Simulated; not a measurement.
# TaBr3F: from a guess to a relaxed structure

The task: take a trial cell of TaBr3F to zero force and stress.

Computed with an electronic-structure code (DFT PBE, scalar-relativistic, plane waves, PAW, unless a step's input says otherwise).

### Step 1. Starting point

The structure is cubic, space group Pm-3m (No. 221). Conventional cell: a = 4.878 Å, b = 4.878 Å, c = 4.878 Å, α = 90.00°, β = 90.00°, γ = 90.00°. Ta (site symmetry m-3m) is surrounded by 12 Br at 3.45 Å. Br (site symmetry 4/mmm) is surrounded by 2 F at 2.44 Å and 4 Ta at 3.45 Å and 8 Br at 3.45 Å. F (site symmetry m-3m) is surrounded by 6 Br at 2.44 Å.

Coordinates:

```
Ta Br F
1.0
     4.87765    0.00000    0.00000
     0.00000    4.87765    0.00000
     0.00000    0.00000    4.87765
Ta Br F
1 3 1
Cartesian
  2.4388 2.4388 2.4388
  2.4388 0.0000 0.0000
  0.0000 2.4388 0.0000
  0.0000 0.0000 2.4388
  0.0000 0.0000 0.0000
```

A structure generator made this guess: species swapped into a database cell of EuNbO3 (Pm-3m, No. 221), with Ta on the Eu sites, F on the Nb sites and Br on the O sites. The dimensions are guesses.

### Step 2. The guess as it stands, on a coarse mesh

File input.yaml:

```yaml
crystal:
  lattice:
    - [4.8776477, 0.0, 0.0]
    - [0.0, 4.8776477, 0.0]
    - [0.0, 0.0, 4.8776477]
  atoms:
    - { symbol: Ta, position: [0.5, 0.5, 0.5] }
    - { symbol: Br, position: [0.5, 0.0, 0.0] }
    - { symbol: Br, position: [0.0, 0.5, 0.0] }
    - { symbol: Br, position: [0.0, 0.0, 0.5] }
    - { symbol: F, position: [0.0, 0.0, 0.0] }
basis:
  ecutwfc: 420
kpoints:
  mp_grid: { grid: [4, 4, 4] }
hamiltonian:
  xc: pbe
scf:
  occupations: { method: gaussian, width: 0.1 }
  lower_state_search: "off"
output:
  forces: true
  stress: true
  eigenvalues: true
```

On the command line:

```sh
$ dft run input.yaml --threads 1 --pin off --max-ram 2048MiB --backend cpu --events-out ev --progress --plain --runs-dir out
```

The log of the run, shortened:

```text
Warning: RAYON_NUM_THREADS=1 ignored (pool sized by the plan → 1); use --threads N
[...]
Pseudopotentials: kind: paw
Pseudopotential: Ta, paw, valence charge 13, recommended cutoff 420 eV (normal), Ta.paw
Pseudopotential: Br, paw, valence charge 7, recommended cutoff 420 eV (normal), Br.paw
Pseudopotential: F, paw, valence charge 7, recommended cutoff 420 eV (normal), F.paw
Functional definition: PBE
[...]
Crystal: 5 atoms, lattice volume = 116.046 Å³
Basis set: ecut = 420 eV, 2301 PW (Γ), exchange–correlation on 72×72×72 points (8 copies of the dense FFT grid, shifted against one another)
Bands: 26, of which v1, the nominal top of the filled ones, is band 21 counted from 1 (20 counted from 0)
Symmetry: 48 space group operations
[...]
SCF converged after 8 iterations
Free energy (F): -19082.337380 eV
[...]
E sigma→0 (E₀):  -19082.322094 eV
Entropy (-TS):   -0.030571 eV (-6.114 meV/atom)
Fermi energy:    6.989061 eV
[...]
--- Forces (eV/Å), atoms counted from 1 ---
  atom   1  Ta     0.00000000     0.00000000    -0.00000000
  atom   2  Br    -0.00000000     0.00000000    -0.00000000
  atom   3  Br     0.00000000     0.00000000    -0.00000000
  atom   4  Br     0.00000000     0.00000000     0.00000000
  atom   5  F     -0.00000000     0.00000000     0.00000000
[...]
--- Stress (GPa, compression-positive) ---
       -2.756891       0.000000       0.000000
        0.000000      -2.756891       0.000000
        0.000000       0.000000      -2.756891
  P = ⅓ Tr σ = -2.7569 GPa (-27.569 kbar)
--- Band table (eV; the first three rows and the last of 10) ---
[...]
```

It took 2.3 s on 1 thread of Intel Xeon Platinum 8375C at 2.90GHz (Ice Lake), shared host; peak memory 0.41 GiB.

Read-out: pressure -2.8 GPa, largest force 0.00 eV/Å, gap on this mesh none (metal). The coarse relaxation is skipped.

(Part 1 of 3 ends here.)
